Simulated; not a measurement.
# OSi (SMILES O=[Si]) at RPA@PBE/def2-TZVPPD

What is the electronic atomisation energy of OSi at RPA@PBE/def2-TZVPPD? 

The results are computed with an electronic-structure code.

## (1) The molecule

OSi has 2 atoms, charge 0, and is taken as a singlet. SMILES: `O=[Si]`. The shape is that of a PBE0-D4/def2-TZVP optimisation.

Bond lengths: O1–Si2 1.509 Å.

## (2) The energy at RPA@PBE/def2-TZVPPD

Contents of input.yaml:

```yaml
basis:
  gaussian:
    orbitals: def2-TZVPPD.json
crystal:
  periodic: [false, false, false]
  atoms:
    - {symbol: O, position_ang: [-0.640700, 0.231500, -0.324000]}
    - {symbol: Si, position_ang: [0.640700, -0.231500, 0.324000]}
correlation:
  method: rpa
  frozen_orbitals: {O: 1, Si: 5}
magnetization:
  spin_polarized: false
  initial_magnetization: 0
accuracy: high
hamiltonian:
  xc: {name: PBE}
```

The basis set def2-TZVPPD is read from a file made from the Basis Set Exchange's data (not shown).

Launch:

```console
dft run input.yaml --threads 1 --pin off --max-ram 3480MiB --events-out events.jsonl --progress --plain --runs-dir runs
```

The program printed:

```text
Warning: RAYON_NUM_THREADS=1 ignored (pool sized by the plan → 1); use --threads N
Functional definition: PBE
  name "PBE"
  parameter kappa = 0.804
  parameter beta = 0.06672455060314922
  exchange = pbe_x(kappa = kappa, mu = beta*pi^2/3)
  correlation = pbe_c(beta = beta)
1168 factors; integrals over basis functions are off by at most 3.9e-9 eV
mean field evaluation 1: about -9908.7570 eV, gradient 7.7e1 eV
mean field evaluation 2: about -9908.7543 eV, gradient 7.7e1 eV
mean field evaluation 4: about -9917.5517 eV, gradient 2.6e1 eV
mean field evaluation 8: about -9919.7920 eV, gradient 6.7e-1 eV
mean field evaluation 16: about -9919.7924 eV, gradient 8.6e-6 eV
mean field evaluation 32: about -9841.9131 eV, gradient 7.4e1 eV
mean field -9919.79236196 eV, -364.5456454254 hartree, gradient 3.0e-8 eV, S^2 0.000000; 0 other end points of the search recorded, 0 dependent functions left out
6 core orbitals not correlated: weight in the atoms' cores, before any rotation towards them, 1.000 or more for the frozen orbitals, at most 0.000 for the correlated occupied ones
reference -9899.93434741 eV, -363.8158768509 hartree; 5, 5 occupied and 77, 77 virtual orbitals, 1168 factors
Total energy: -9914.19587704 eV, -364.3399783980 hartree
```

It took 3.9 s on 1 thread of Arm Neoverse V2, shared host; peak memory 0.2 GiB.

## (3) The O atom at the same level

Contents of run.yaml:

```yaml
basis:
  gaussian:
    orbitals: def2-TZVPPD.json
crystal:
  periodic: [false, false, false]
  atoms:
    - symbol: O
      position_ang: [0.000000, 0.000000, 0.000000]
magnetization:
  spin_polarized: true
  initial_magnetization: 2
hamiltonian:
  xc: pbe
correlation:
  method: rpa
  frozen_orbitals: {O: 1}
accuracy: high
```

The basis set def2-TZVPPD is read from a file made from the Basis Set Exchange's data (not shown).

Run the same way, it converges to -75.07617 Eh (log not shown).

## (4) The Si atom at the same level

Contents of molecule.yaml:

```yaml
crystal:
  periodic: [false, false, false]
  atoms:
    - {symbol: Si, position_ang: [0.000000, 0.000000, 0.000000]}
basis:
  gaussian: {orbitals: def2-TZVPPD.json}
magnetization: {spin_polarized: true, initial_magnetization: 2}
hamiltonian: {xc: pbe}
correlation: {method: rpa, frozen_orbitals: {Si: 5}}
accuracy: high
```

The basis set def2-TZVPPD is read from a file made from the Basis Set Exchange's data (not shown).

Run the same way, it converges to -288.98596 Eh (log not shown).

## (5) Results

At RPA@PBE/def2-TZVPPD, 6 core orbitals frozen:

```
                                  quantity          value
                    molecule: total energy  -364.33998 Eh
molecule: RPA correlation energy (valence)     -524.1 mEh
                      O atom: total energy   -75.07617 Eh
  O atom: RPA correlation energy (valence)     -266.9 mEh
                              O atom: ⟨S²⟩          2.003
                     Si atom: total energy  -288.98596 Eh
 Si atom: RPA correlation energy (valence)     -143.2 mEh
                             Si atom: ⟨S²⟩          2.004
             electronic atomisation energy       7.561 eV
```

What this shows: Taking the molecule apart into free atoms costs 7.56 eV (729 kJ/mol), before zero-point energy and without spin-orbit coupling.
